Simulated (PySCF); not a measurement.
# 4,4-dimethyl-1-pentene (C₇H₁₄): runs on many settings, part 2 of 2

PySCF 2.14.0. Atoms count from 0. Earlier steps stand in the parts before.

**5. Shielding tensors: PBE0/pcSseg-1 in dimethylsulfoxide**

What the job is given:

```
{"job": {"kind": "nmr", "xc": "PBE0", "basis": "pcSseg-1", "solvent": "dimethylsulfoxide", "pop": true}, "charge": 0, "multiplicity": 1}
C      2.659163     0.949095    -0.631659
C      1.878247    -0.026348    -0.206167
C      0.753237     0.152079     0.761437
C     -0.637833    -0.158382     0.167600
C     -1.692262     0.092051     1.249069
C     -0.725666    -1.618118    -0.282612
C     -0.904882     0.762123    -1.024245
H      3.464874     0.775393    -1.325134
H      2.528850     1.966967    -0.301060
H      2.043637    -1.037367    -0.554148
H      0.754579     1.181404     1.127233
H      0.917966    -0.510776     1.616347
H     -1.523355    -0.554282     2.107819
H     -2.688243    -0.109824     0.861143
H     -1.661177     1.125969     1.585887
H     -0.467227    -2.289480     0.533627
H     -1.738747    -1.848974    -0.605461
H     -0.056063    -1.811711    -1.116390
H     -1.893928     0.572444    -1.436186
H     -0.853144     1.805641    -0.721085
H     -0.166946     0.599037    -1.806487
```

Method: GIAO PBE0/pcSseg-1 NMR shielding, non-relativistic, IEF-PCM dimethylsulfoxide.

What it wrote:

```text
coarse grid: 16288 points
cycle   1  E = -274.6720383559  dE =  5.542e-01  |g| = 4.747e-01  |ddm| = 3.801e+00
cycle   2  E = -274.6683023438  dE =  3.736e-03  |g| = 4.996e-01  |ddm| = 8.454e-01
cycle   3  E = -274.7343824157  dE = -6.608e-02  |g| = 3.418e-02  |ddm| = 4.502e-01
cycle   4  E = -274.7345155642  dE = -1.331e-04  |g| = 2.502e-02  |ddm| = 5.425e-02
cycle   5  E = -274.7346658775  dE = -1.503e-04  |g| = 4.317e-03  |ddm| = 2.201e-02
cycle   6  E = -274.7346698446  dE = -3.967e-06  |g| = 1.695e-03  |ddm| = 4.020e-03
final grid: 153664 points
cycle   7  E = -274.7803062720  dE = -8.639e-05  |g| = 1.058e-02  |ddm| = 5.290e-02
cycle   8  E = -274.7802990704  dE =  7.202e-06  |g| = 1.188e-02  |ddm| = 2.046e-02
cycle   9  E = -274.7803358135  dE = -3.674e-05  |g| = 8.321e-04  |ddm| = 1.073e-02
cycle  10  E = -274.7803359607  dE = -1.472e-07  |g| = 2.873e-04  |ddm| = 1.006e-03
cycle  11  E = -274.7803359802  dE = -1.954e-08  |g| = 3.688e-05  |ddm| = 2.287e-04
cycle  12  E = -274.7803359805  dE = -2.425e-10  |g| = 1.645e-05  |ddm| = 4.446e-05
converged SCF energy = -274.7803359805

GIAO shielding tensors (ppm)
atom      isotropic    diamagn.    paramagn.     s11        s22        s33       span
  0 C       64.490     254.038    -189.547    -47.934     84.218    157.187    205.122
  1 C       38.771     256.579    -217.809    -86.466     37.899    164.880    251.346
  2 C      134.159     248.987    -114.828    117.060    131.926    153.491     36.431
  3 C      153.980     244.916     -90.936    150.019    153.974    157.948      7.929
  4 C      153.540     248.031     -94.491    133.706    139.003    187.910     54.204
  5 C      158.490     249.222     -90.732    139.839    148.547    187.085     47.246
  6 C      157.942     249.310     -91.368    141.171    149.022    183.632     42.462
  7 H       26.264      28.976      -2.712     23.068     25.176     30.548      7.480
  8 H       26.249      31.706      -5.458     22.547     25.453     30.745      8.198
  9 H       25.220      32.473      -7.253     22.027     23.968     29.666      7.640
 10 H       29.788      34.165      -4.377     25.904     29.336     34.123      8.219
 11 H       29.448      32.669      -3.221     25.910     28.755     33.679      7.769
 12 H       30.625      31.295      -0.670     27.049     28.153     36.672      9.623
 13 H       30.671      31.260      -0.588     27.042     28.083     36.889      9.848
 14 H       30.754      31.433      -0.679     26.890     28.409     36.962     10.071
 15 H       30.801      32.006      -1.205     27.300     27.886     37.218      9.917
 16 H       30.794      31.796      -1.002     27.063     28.532     36.787      9.724
 17 H       30.474      32.322      -1.848     26.066     29.040     36.316     10.250
 18 H       30.886      32.086      -1.199     27.205     28.595     36.859      9.654
 19 H       31.058      32.611      -1.553     27.630     28.214     37.330      9.700
 20 H       30.544      32.600      -2.056     26.234     29.897     35.502      9.268
```

It took 31 s on 1 thread of Arm Neoverse V1, shared host; peak memory 1.1 GiB.

This run: δ C1 149.1, C0 123.4, C2 53.7, C3 33.9, H9 6.47, H8 5.44 ppm.

**6. Shielding tensors: wB97X-D/def2-SVP**

Settings changed since step 5:

```diff
@@ -1,2 +1,2 @@
-{"job": {"kind": "nmr", "xc": "PBE0", "basis": "pcSseg-1", "solvent": "dimethylsulfoxide", "pop": true}, "charge": 0, "multiplicity": 1}
+{"job": {"kind": "nmr", "xc": "wB97X-D", "basis": "def2-SVP", "pop": true, "scf": {"guess": "random", "max_cycle": 86}}, "charge": 0, "multiplicity": 1}
 C      2.659163     0.949095    -0.631659
```

Level: GIAO wB97X-D/def2-SVP NMR shielding, non-relativistic, gas phase.

What it wrote:

```text
start from random orthonormal orbitals
final grid: 153664 points
cycle   1  E = -224.3825767556  dE = -1.794e+02  |g| = 1.004e+01  |ddm| = 3.864e+02
cycle   2  E = -197.1593081768  dE =  2.722e+01  |g| = 9.744e+00  |ddm| = 9.960e+01
cycle   3  E = -243.6323847254  dE = -4.647e+01  |g| = 7.088e+00  |ddm| = 1.331e+02
cycle   4  E = -254.5129433279  dE = -1.088e+01  |g| = 6.291e+00  |ddm| = 1.071e+02
cycle   5  E = -271.7491134828  dE = -1.724e+01  |g| = 2.586e+00  |ddm| = 3.300e+01
cycle   6  E = -274.4434381882  dE = -2.694e+00  |g| = 1.219e+00  |ddm| = 1.150e+01
cycle   7  E = -274.8399865139  dE = -3.965e-01  |g| = 2.879e-01  |ddm| = 1.398e+00
cycle   8  E = -274.8618175992  dE = -2.183e-02  |g| = 1.394e-01  |ddm| = 4.386e-01
cycle   9  E = -274.8674956415  dE = -5.678e-03  |g| = 5.430e-02  |ddm| = 2.056e-01
cycle  10  E = -274.8682721698  dE = -7.765e-04  |g| = 1.824e-02  |ddm| = 6.904e-02
cycle  11  E = -274.8683873658  dE = -1.152e-04  |g| = 5.656e-03  |ddm| = 3.795e-02
cycle  12  E = -274.8683961521  dE = -8.786e-06  |g| = 1.430e-03  |ddm| = 9.162e-03
cycle  13  E = -274.8683968352  dE = -6.831e-07  |g| = 3.616e-04  |ddm| = 2.435e-03
cycle  14  E = -274.8683968840  dE = -4.884e-08  |g| = 8.905e-05  |ddm| = 8.732e-04
cycle  15  E = -274.8683968868  dE = -2.795e-09  |g| = 3.251e-05  |ddm| = 2.021e-04
cycle  16  E = -274.8683968872  dE = -3.334e-10  |g| = 8.867e-06  |ddm| = 6.150e-05
converged SCF energy = -274.8683968872

GIAO shielding tensors (ppm)
atom      isotropic    diamagn.    paramagn.     s11        s22        s33       span
  0 C       80.171     252.611    -172.440    -25.573     96.425    169.662    195.235
  1 C       60.560     253.454    -192.894    -56.257     60.669    177.268    233.525
  2 C      146.804     248.247    -101.443    131.991    144.398    164.024     32.033
  3 C      167.010     244.897     -77.887    163.432    166.713    170.885      7.453
  4 C      163.114     245.272     -82.158    145.777    150.632    192.933     47.156
  5 C      168.229     246.769     -78.540    151.703    159.470    193.514     41.812
  6 C      167.659     247.376     -79.717    153.004    159.779    190.194     37.190
  7 H       26.785      29.516      -2.732     23.655     25.858     30.841      7.186
  8 H       26.710      33.262      -6.552     22.906     25.967     31.255      8.349
  9 H       25.773      32.911      -7.139     22.470     24.620     30.229      7.759
 10 H       30.092      35.170      -5.078     26.174     29.717     34.384      8.210
 11 H       29.828      32.698      -2.871     26.365     29.110     34.007      7.642
 12 H       30.942      31.202      -0.260     27.483     28.537     36.805      9.322
 13 H       30.966      30.925       0.041     27.449     28.471     36.978      9.529
 14 H       31.016      31.625      -0.609     27.292     28.770     36.987      9.694
 15 H       31.113      32.099      -0.986     27.724     28.285     37.329      9.605
 16 H       31.054      31.522      -0.468     27.389     28.892     36.881      9.492
 17 H       30.759      32.956      -2.197     26.535     29.365     36.378      9.843
 18 H       31.162      32.073      -0.911     27.525     28.971     36.991      9.466
 19 H       31.304      33.275      -1.970     27.971     28.572     37.370      9.399
 20 H       30.692      33.405      -2.712     26.505     30.047     35.524      9.019
```

Wall time 40 s (1 thread of Arm Neoverse V1, shared host); peak memory 0.93 GiB.

Despite a poor start guess, the SCF converged in 16 cycles.

This run: δ C1 135.9, C0 116.3, C2 49.6, C4 30.1, H9 6.16, H8 5.22 ppm (means over like atoms).

**7. Side by side: NMR shifts**

Shifts (ppm) of some atoms, chosen among heavy atoms and hydrogens apart, means over like atoms, with basis size and wall time:

```csv
run,C1,C0,C2,C3,C4,H9,H7,functions,time
PBE0/pcSseg-1,145.8,123.5,53.5,32.9,31.1,6.29,5.38,189,32 s
PBE0/pcSseg-1 in dimethylsulfoxide,149.1,123.4,53.7,33.9,31.2,6.47,5.43,189,31 s
wB97X-D/def2-SVP,135.9,116.3,49.6,29.4,30.1,6.16,5.15,168,40 s
```

**8. What came out**

What follows sums up all 2 parts.

```
                                                               quantity                                            value
¹³C shifts against TMS (PBE0/pcSseg-1, means over atoms taken as alike)               145.8, 123.5, 53.5, 32.9, 31.1 ppm
 ¹H shifts against TMS (PBE0/pcSseg-1, means over atoms taken as alike)                 6.29, 5.38, 5.38, 2.01, 0.96 ppm
                                        lowest singlet (PBE0/def2-SVPD)                      7.08 eV (175 nm), f = 0.059
                               brightest single state of those computed                      state 2, 7.30 eV, f = 0.314
                                                         lowest triplet                                          4.43 eV
                                               range of the shift of C1                               135.9 to 149.1 ppm
                                          property runs in this session  5, of which 1 failed and 0 gave unsound results
```

Single values in the summary come from the first sound run of each kind (PBE0/pcSseg-1; PBE0/def2-SVPD), which need not be the best level. The most deshielded carbon is C1 (alkene CH), at 145.8 ppm: an sp2 carbon of a C=C bond. H9 (hydrogen on an alkene CH) lies farthest downfield among hydrogen, at 6.29 ppm; olefinic region. At PBE0/pcSseg-1: The widest tensor belongs to C1: span 247 ppm, with a paramagnetic part of -215 ppm. The lowest singlet, at 7.08 eV, is HOMO→LUMO+1 0.65, HOMO→LUMO 0.26 and is bright; of the 6 states computed, the strongest absorption comes from state 2 at 7.30 eV. The lowest triplet lies 2.65 eV below the lowest singlet (triplets in Tamm-Dancoff, singlets in full TDDFT). In ppm, C1 moves most: its shift spreads over 13.2 ppm, from 135.9 (wB97X-D/def2-SVP) to 149.1 (PBE0/pcSseg-1 in dimethylsulfoxide). Each shift counts from a reference computed in the same medium, and that reference moves with the solvent too, so shifts and shieldings show the solvent's effect differently.
